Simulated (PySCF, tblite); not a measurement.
# C₃H₁₃BO₂Si₃: geometry, infrared bands and NMR shifts

Aim: predict the infrared bands and NMR shifts of C₃H₁₃BO₂Si₃ (`CB[C@@H]1C[SiH2]O[Si@@H]1O[SiH3]`).

The runs use tblite 0.8.0 and PySCF 2.14.0, with density-fitted response routines of our own; the level of theory stands in each step. All values are computed, except where a source is named. Atoms count from 0, in the outputs and in this text.

**1. Starting geometry**

22 atoms, charge 0, multiplicity 1; geometry from: force field or distance geometry start.

Bonds of the start (Å): C0–B1 1.55, B1–C2 1.57, C2–C3 1.51, C3–Si4 1.86, Si4–O5 1.73, O5–Si6 1.72, Si6–O7 1.69, O7–Si8 1.73, Si6–C2 1.86, C0–H9 1.10, C0–H10 1.12, C0–H11 1.12, B1–H12 1.19, C2–H13 1.11, C3–H14 1.12, C3–H15 1.08, Si4–H16 1.47, Si4–H17 1.46, Si6–H18 1.47, Si8–H19 1.48, Si8–H20 1.45, Si8–H21 1.48.

**2. Optimising the geometry with GFN2-xTB**

What the job is given:

```
{"job": {"kind": "relax", "xc": "GFN2-xTB", "basis": "xTB"}, "charge": 0, "multiplicity": 1}
C     -2.809900    -1.169900    -0.666800
B     -1.302800    -1.169100    -0.295400
C     -0.518300    -0.051500     0.488800
C     -1.191100     1.297400     0.487900
Si    -0.071400     2.502000    -0.384200
O      0.829200     1.420300    -1.389700
Si     1.194500     0.245300    -0.181600
O      1.938400    -1.147400    -0.789200
Si     3.257200    -1.492400     0.270500
H     -3.367300    -0.249200    -0.451500
H     -3.325400    -2.032300    -0.161800
H     -2.956100    -1.362900    -1.758300
H     -0.750300    -2.225300    -0.363600
H     -0.390700    -0.381500     1.538100
H     -1.281500     1.611000     1.563200
H     -2.151900     1.356100    -0.002400
H      0.862600     3.098500     0.581500
H     -0.814200     3.488300    -1.160200
H      2.076500     0.865300     0.824300
H      4.209400    -0.353200     0.256000
H      3.886900    -2.757800    -0.037600
H      2.665800    -1.472100     1.631300
```

The run is started by

```
$ OMP_NUM_THREADS=1 python probes_run.py task.json out
```

The driver reads the jobs from task.json and runs them one after another.

The log of the run:

```text
step      E/eV     max force
  0    -755.01570    2.767
  1    -755.41853    1.682
  2    -755.57652    0.734
  3    -755.62903    0.775
  4    -755.72459    0.450
  5    -755.75034    0.449
  6    -755.81485    0.553
  7    -755.84475    0.519
  8    -755.88094    0.381
  9    -755.90822    0.473
 10    -755.94161    0.513
 11    -755.98030    0.576
 12    -756.02422    0.508
 13    -756.06375    0.362
 14    -756.09649    0.351
 15    -756.12383    0.327
 16    -756.14950    0.364
 17    -756.17595    0.348
 18    -756.20024    0.321
 19    -756.22293    0.380
 20    -756.24995    0.464
 21    -756.28153    0.424
 22    -756.31083    0.343
 23    -756.33463    0.318
 24    -756.34638    0.410
 25    -756.36360    0.312
 26    -756.38068    0.309
 27    -756.40164    0.272
 28    -756.41486    0.242
 29    -756.42665    0.247
 30    -756.43640    0.257
 31    -756.44404    0.236
 32    -756.45290    0.219
 33    -756.46385    0.244
 34    -756.47405    0.307
 35    -756.48278    0.264
 36    -756.49002    0.179
 37    -756.49883    0.190
 38    -756.50723    0.181
 39    -756.51457    0.186
 40    -756.52044    0.180
 41    -756.52759    0.182
 42    -756.53492    0.185
 43    -756.54288    0.154
 44    -756.54792    0.196
 45    -756.55366    0.190
 46    -756.55891    0.164
 47    -756.56439    0.160
 48    -756.56902    0.141
 49    -756.57330    0.200
 50    -756.57762    0.129
 51    -756.58330    0.149
 52    -756.58791    0.155
 53    -756.59122    0.136
 54    -756.59490    0.123
 55    -756.59835    0.126
 56    -756.60189    0.119
 57    -756.60495    0.106
 58    -756.60737    0.126
 59    -756.60951    0.153
 60    -756.61192    0.134
 61    -756.61524    0.138
 62    -756.61892    0.125
 63    -756.62217    0.107
 64    -756.62519    0.134
 65    -756.62947    0.180
 66    -756.63449    0.189
 67    -756.63935    0.152
 68    -756.64309    0.163
 69    -756.64734    0.177
 70    -756.65223    0.152
 71    -756.66160    0.198
 72    -756.66614    0.149
 73    -756.67109    0.136
 74    -756.67531    0.129
 75    -756.67989    0.153
 76    -756.68359    0.234
 77    -756.68817    0.152
 78    -756.69256    0.107
 79    -756.69689    0.081
 80    -756.69894    0.084
 81    -756.70101    0.087
 82    -756.70252    0.096
 83    -756.70447    0.093
 84    -756.70657    0.110
 85    -756.70873    0.096
 86    -756.71099    0.090
 87    -756.71355    0.106
 88    -756.71627    0.114
 89    -756.71888    0.121
 90    -756.72139    0.101
 91    -756.72377    0.098
 92    -756.72565    0.075
 93    -756.72690    0.076
 94    -756.72805    0.071
 95    -756.72955    0.085
 96    -756.73257    0.129
 97    -756.73569    0.138
 98    -756.73865    0.082
 99    -756.74055    0.089
100    -756.74198    0.088
101    -756.74326    0.077
102    -756.74419    0.060
103    -756.74480    0.051
104    -756.74521    0.048
105    -756.74565    0.043
106    -756.74605    0.038
107    -756.74644    0.042
108    -756.74676    0.036
109    -756.74709    0.039
110    -756.74740    0.034
111    -756.74766    0.027
112    -756.74784    0.026
113    -756.74802    0.030
114    -756.74822    0.030
115    -756.74842    0.030
116    -756.74858    0.031
117    -756.74872    0.034
118    -756.74888    0.033
119    -756.74908    0.035
120    -756.74931    0.030
121    -756.74953    0.027
122    -756.74970    0.024
123    -756.74985    0.022
124    -756.74999    0.021
125    -756.75013    0.022
126    -756.75027    0.025
127    -756.75041    0.026
128    -756.75057    0.027
129    -756.75073    0.031
130    -756.75090    0.029
131    -756.75108    0.032
132    -756.75123    0.029
133    -756.75134    0.020
134    -756.75143    0.021
135    -756.75151    0.023
136    -756.75162    0.032
137    -756.75176    0.032
138    -756.75193    0.033
139    -756.75212    0.035
140    -756.75232    0.033
141    -756.75251    0.033
142    -756.75267    0.026
143    -756.75282    0.029
144    -756.75298    0.031
145    -756.75317    0.030
146    -756.75338    0.032
147    -756.75361    0.029
148    -756.75383    0.023
149    -756.75403    0.026
150    -756.75420    0.031
151    -756.75432    0.027
152    -756.75443    0.022
153    -756.75454    0.022
154    -756.75467    0.025
155    -756.75482    0.032
156    -756.75497    0.027
157    -756.75507    0.018
158    -756.75517    0.018
159    -756.75530    0.024
160    -756.75544    0.028
161    -756.75559    0.029
162    -756.75578    0.032
163    -756.75603    0.038
164    -756.75634    0.039
165    -756.75663    0.052
166    -756.75696    0.047
167    -756.75726    0.043
168    -756.75772    0.045
169    -756.75814    0.055
170    -756.75863    0.058
171    -756.75893    0.076
172    -756.75937    0.053
173    -756.75992    0.060
174    -756.76091    0.072
175    -756.76231    0.085
176    -756.76360    0.099
177    -756.76398    0.185
178    -756.76601    0.089
179    -756.76747    0.092
180    -756.77138    0.120
181    -756.77432    0.127
182    -756.77568    0.075
183    -756.77629    0.122
184    -756.77709    0.050
185    -756.77755    0.040
186    -756.77834    0.044
187    -756.77863    0.040
188    -756.77883    0.023
189    -756.77891    0.018
190    -756.77898    0.023
191    -756.77906    0.023
192    -756.77914    0.027
193    -756.77919    0.021
194    -756.77923    0.017
195    -756.77926    0.017
196    -756.77928    0.011
197    -756.77930    0.011
198    -756.77932    0.011
199    -756.77934    0.012
200    -756.77935    0.008
```

Step by step: (not every step is listed)

```csv
step,energy from step 0 (eV),largest force (eV/Å)
0,0.0000,2.7674
1,-0.4028,1.6821
2,-0.5608,0.7343
3,-0.6133,0.7749
4,-0.7089,0.4499
5,-0.7346,0.4485
6,-0.7991,0.5532
7,-0.8290,0.5187
8,-0.8652,0.3813
26,-1.3650,0.3092
44,-1.5322,0.1956
62,-1.6032,0.1254
80,-1.6832,0.0840
98,-1.7229,0.0825
116,-1.7329,0.0313
134,-1.7357,0.0206
152,-1.7387,0.0219
170,-1.7429,0.0583
188,-1.7631,0.0226
195,-1.7636,0.0171
196,-1.7636,0.0106
197,-1.7636,0.0114
198,-1.7636,0.0114
199,-1.7636,0.0122
200,-1.7636,0.0081
```

Close pairs (by a distance rule), those that changed most:

```csv
bond,before (Å),after (Å),change (Å)
O7–Si8,1.727,1.621,-0.106
O5–Si6,1.724,1.625,-0.100
Si4–O5,1.730,1.644,-0.086
Si6–O7,1.692,1.608,-0.084
C2–Si6,1.863,1.928,+0.064
C3–Si4,1.862,1.904,+0.043
C0–H10,1.124,1.088,-0.036
C2–C3,1.507,1.542,+0.034
```

The next job starts from the end point, and lists it.

**3. Harmonic vibrations with GFN2-xTB**

What the job is given:

```
{"job": {"kind": "ir", "xc": "GFN2-xTB", "basis": "xTB"}, "charge": 0, "multiplicity": 1}
C     -1.516189    -1.144891    -0.993821
B     -0.888849    -1.074838     0.449096
C     -0.654699     0.264562     1.197593
C     -1.483496     1.496259     0.781576
Si    -0.612072     2.348831    -0.681541
O      0.895907     1.724160    -0.486602
Si     1.167936     0.689847     0.736663
O      2.119930    -0.494122     0.210015
Si     2.578639    -1.947250    -0.342043
H     -2.268631    -0.384120    -1.192732
H     -1.946545    -2.114475    -1.236795
H     -0.709374    -0.973829    -1.708436
H     -0.514803    -2.064044     0.963898
H     -0.707331     0.135110     2.280803
H     -1.520616     2.198628     1.619371
H     -2.517611     1.213921     0.580860
H     -0.463737     3.792027    -0.511483
H     -1.049335     1.964285    -2.019970
H      1.929054     1.355659     1.786027
H      3.995367    -1.774562    -0.653225
H      1.791998    -2.291393    -1.525168
H      2.364046    -2.900381     0.745065
```

The log of the run:

```text
mode    cm-1     km/mol
  1     -27.4      1.21
  2      53.1      1.16
  3      63.4      0.79
  4      65.7      0.66
  5      84.1      3.38
  6      97.1      0.32
  7     126.1      2.42
  8     178.5      3.71
  9     226.8      0.89
 10     235.1      3.53
 11     252.9     14.88
 12     338.5     16.83
 13     358.5     11.50
 14     472.3     27.82
 15     529.0     23.06
 16     565.9      9.41
 17     586.6     21.16
 18     599.2     57.00
 19     601.7     30.71
 20     603.1     49.13
 21     615.5     53.63
 22     646.3     64.40
 23     667.8     42.42
 24     726.4    108.00
 25     741.0    275.75
 26     766.1      9.71
 27     770.1    213.69
 28     773.2    111.50
 29     782.0    505.50
 30     801.4    429.67
 31     818.6    236.21
 32     830.8     36.20
 33     852.7    172.71
 34     902.2     27.54
 35     947.3    280.48
 36     984.7    150.23
 37    1039.4     87.13
 38    1085.2      2.09
 39    1121.1    591.40
 40    1133.2     44.01
 41    1204.9      6.27
 42    1219.9    211.79
 43    1299.1     17.30
 44    1383.7     27.94
 45    1480.5      3.36
 46    1488.8      2.16
 47    1502.4      1.71
 48    2253.6    302.27
 49    2262.5    316.98
 50    2270.6    449.94
 51    2281.6    100.72
 52    2290.6    165.60
 53    2309.1    424.72
 54    2587.7    165.16
 55    2932.9     24.31
 56    2948.8     81.57
 57    2980.7     30.17
 58    2987.0     27.61
 59    3019.5     45.86
 60    3027.8     25.60
```

Which atoms move in the most intense modes:

```csv
cm⁻¹,km/mol,atoms
782,505.5,"H17 30 %, H16 21 %, H20 14 %"
801,429.7,"Si4 20 %, H16 13 %, O5 12 %, H17 11 %"
947,280.5,"O5 64 %, Si6 15 %"
1121,591.4,"O7 71 %, Si6 11 %"
2254,302.3,"H20 67 %, H21 26 %"
2262,317.0,"H21 48 %, H19 35 %, H20 12 %"
2271,449.9,"H16 62 %, H17 32 %"
2309,424.7,H18 95 %
```

**4. Shielding tensors: PBE0/pcSseg-1**

Settings changed since step 3:

```diff
@@ -1,2 +1,2 @@
-{"job": {"kind": "ir", "xc": "GFN2-xTB", "basis": "xTB"}, "charge": 0, "multiplicity": 1}
+{"job": {"kind": "nmr", "xc": "PBE0", "basis": "pcSseg-1"}, "charge": 0, "multiplicity": 1}
 C     -1.516189    -1.144891    -0.993821
```

Level: GIAO PBE0/pcSseg-1 NMR shielding, non-relativistic, gas phase.

The log of the run:

```text
coarse grid: 19448 points
cycle   1  E = -1165.0074581414  dE =  1.075e+00  |g| = 1.099e+00  |ddm| = 4.315e+00
cycle   2  E = -1164.6734556118  dE =  3.340e-01  |g| = 1.715e+00  |ddm| = 2.290e+00
cycle   3  E = -1165.2263060029  dE = -5.529e-01  |g| = 1.565e-01  |ddm| = 1.643e+00
cycle   4  E = -1165.2308655697  dE = -4.560e-03  |g| = 6.585e-02  |ddm| = 1.954e-01
cycle   5  E = -1165.2319169105  dE = -1.051e-03  |g| = 1.443e-02  |ddm| = 6.994e-02
cycle   6  E = -1165.2319620102  dE = -4.510e-05  |g| = 4.122e-03  |ddm| = 1.732e-02
cycle   7  E = -1165.2319653963  dE = -3.386e-06  |g| = 1.166e-03  |ddm| = 3.918e-03
final grid: 172864 points
cycle   8  E = -1165.3018109703  dE = -3.612e-05  |g| = 1.230e-02  |ddm| = 3.385e-02
cycle   9  E = -1165.3017730567  dE =  3.791e-05  |g| = 1.854e-02  |ddm| = 2.354e-02
cycle  10  E = -1165.3018414696  dE = -6.841e-05  |g| = 1.345e-03  |ddm| = 1.462e-02
cycle  11  E = -1165.3018418570  dE = -3.874e-07  |g| = 2.349e-04  |ddm| = 1.258e-03
cycle  12  E = -1165.3018418692  dE = -1.220e-08  |g| = 6.459e-05  |ddm| = 2.877e-04
cycle  13  E = -1165.3018418700  dE = -7.526e-10  |g| = 3.150e-05  |ddm| = 8.573e-05
converged SCF energy = -1165.3018418700

GIAO shielding tensors (ppm)
atom      isotropic    diamagn.    paramagn.     s11        s22        s33       span
  0 C      174.991     256.015     -81.025    149.968    179.346    195.657     45.689
  1 B       15.900     195.636    -179.735    -65.739    -10.959    124.399    190.137
  2 C      144.302     262.604    -118.302     98.838    154.833    179.234     80.396
  3 C      173.171     253.654     -80.483    153.963    174.096    191.453     37.490
  4 Si     361.015     880.699    -519.683    324.996    347.617    410.433     85.437
  5 O      256.446     401.125    -144.678    182.751    265.506    321.083    138.332
  6 Si     370.527     882.208    -511.681    337.276    379.903    394.402     57.126
  7 O      291.134     399.642    -108.509    250.234    288.846    334.321     84.087
  8 Si     392.899     879.742    -486.843    356.774    364.805    457.118    100.344
  9 H       30.385      33.675      -3.290     25.438     32.050     33.668      8.230
 10 H       30.278      31.111      -0.833     25.998     27.837     36.999     11.001
 11 H       31.314      34.665      -3.351     27.166     30.695     36.081      8.915
 12 H       23.743      33.965     -10.221     17.624     25.583     28.024     10.400
 13 H       29.131      34.530      -5.399     23.588     29.303     34.501     10.913
 14 H       30.294      31.112      -0.819     24.821     27.906     38.154     13.333
 15 H       30.185      32.135      -1.951     25.811     27.937     36.806     10.996
 16 H       26.567      28.686      -2.119     23.041     24.077     32.584      9.543
 17 H       26.498      30.548      -4.050     23.579     24.381     31.535      7.956
 18 H       26.646      29.800      -3.154     22.559     24.345     33.032     10.473
 19 H       26.650      27.919      -1.269     22.953     24.676     32.321      9.368
 20 H       26.830      30.796      -3.966     22.924     26.739     30.826      7.902
 21 H       26.660      29.605      -2.944     23.343     25.173     31.464      8.121
```

Wall time 80 s (1 thread of Intel Xeon Platinum 8259CL at 2.50GHz, shared host); peak memory 1.1 GiB.

The references, computed at this level on geometries of the same kind, shield at (ppm): ¹H TMS 31.72, ¹³C TMS 186.9, ²⁹Si TMS 349.2, ¹⁷O H2O 336.1, ¹¹B BF3·OEt2 100.1. Their shielding less the atom's gives the shift. The references are single molecules in the gas phase, so shifts against H2O, NH3, PH3, H3PO4 or CFCl3 are not on the usual liquid scales and can be off by tens of ppm. Atoms listed in one row are averaged.

```csv
atoms,environment,σ (ppm),δ (ppm),δ scaled to CDCl3
C2,sp3 CH bonded to B and Si,144.3,42.6,39.7
C3,sp3 CH2 bonded to Si,173.2,13.8,11.5
C0,methyl carbon bonded to B,175.0,11.9,9.7
H12,hydrogen on a boron bonded to 2 C,23.74,7.97,–
H17,"hydrogen on a silicon bonded to C, O, in a 5-membered ring",26.50,5.22,–
H16,"hydrogen on a silicon bonded to C, O, in a 5-membered ring",26.57,5.15,–
H18,"hydrogen on a silicon bonded to C, 2 O, in a 5-membered ring",26.65,5.07,–
"H19, H20, H21",hydrogen on a silicon bonded to O,26.71,5.00,–
H13,hydrogen on an sp3 CH bonded to B and Si,29.13,2.59,2.54
H15,hydrogen on an sp3 CH2 bonded to Si,30.18,1.53,1.55
H14,hydrogen on an sp3 CH2 bonded to Si,30.29,1.42,1.45
"H9, H10, H11",hydrogen on a methyl carbon bonded to B,30.66,1.06,1.10
B1,"boron bonded to 2 C, H",15.9,84.2,–
Si4,"silicon bonded to C, O, 2 H, in a 5-membered ring",361.0,-11.9,–
Si6,"silicon bonded to C, 2 O, H, in a 5-membered ring",370.5,-21.4,–
Si8,"silicon bonded to O, 3 H",392.9,-43.7,–
O5,"oxygen bonded to 2 Si, in a 5-membered ring",256.4,79.6,–
O7,oxygen bonded to 2 Si,291.1,44.9,–
```

The scaled column applies a straight-line fit of computed shieldings to shifts measured in CDCl3 (root-mean-square error 0.16 ppm for H, 1.9 ppm for C).

Charges from the same density, by scheme (e):

```csv
atoms,Mulliken,IAO,Hirshfeld,ESP fit
C0,-0.52,-0.57,-0.19,-0.56
B1,0.24,0.15,0.15,0.48
C2,-0.76,-0.53,-0.18,-0.23
C3,-0.48,-0.55,-0.16,-0.41
Si4,0.83,0.99,0.41,0.60
O5,-0.73,-0.89,-0.31,-0.47
Si6,1.16,1.33,0.47,0.65
O7,-0.71,-0.88,-0.29,-0.42
Si8,0.71,0.89,0.40,0.56
```

Mayer bond orders: C0–B1 1.06, B1–C2 1.01, C2–C3 1.00, C3–Si4 0.92, Si4–O5 0.91, O5–Si6 0.96, Si6–O7 0.97, O7–Si8 0.89, Si6–C2 0.80.

Ring of atoms C2, C3, Si4, O5, Si6: NICS(0) -5.0, NICS(1) -2.7, NICS(1)zz -4.0 ppm (means of both faces).

**5. Outcome**

| quantity | value |
| --- | --- |
| strongest single infrared mode (GFN2-xTB) | 1121 cm⁻¹, 591 km/mol |
| zero-point energy (GFN2-xTB) | 95.5 kcal/mol |
| ¹³C shifts against TMS (PBE0/pcSseg-1) | 42.6, 13.8, 11.9 ppm |
| ¹H shifts against TMS (PBE0/pcSseg-1, means over atoms taken as alike) | 7.97, 5.22, 5.15, 5.07, 5.00, 2.59, 1.53, 1.42, 1.06 ppm |
| ¹¹B shifts against BF3·OEt2 (PBE0/pcSseg-1) | 84.2 ppm |
| ²⁹Si shifts against TMS (PBE0/pcSseg-1) | -11.9, -21.4, -43.7 ppm |
| ¹⁷O shifts against H2O (PBE0/pcSseg-1) | 79.6, 44.9 ppm |

In words: Over 200 steps the energy fell by 1.764 eV; of the close pairs, O7–Si8 changed most, 1.727 to 1.621 Å. The lowest mode is imaginary (27i cm⁻¹), so the xTB geometry is not a minimum. The strongest single mode, at 1121 cm⁻¹, moves mainly O7. Unscaled tight-binding wavenumbers are off by several per cent, some by more. Its intensities can rank the bands wrongly. At PBE0/pcSseg-1: The widest tensor belongs to B1: span 190 ppm, with a paramagnetic part of -180 ppm.
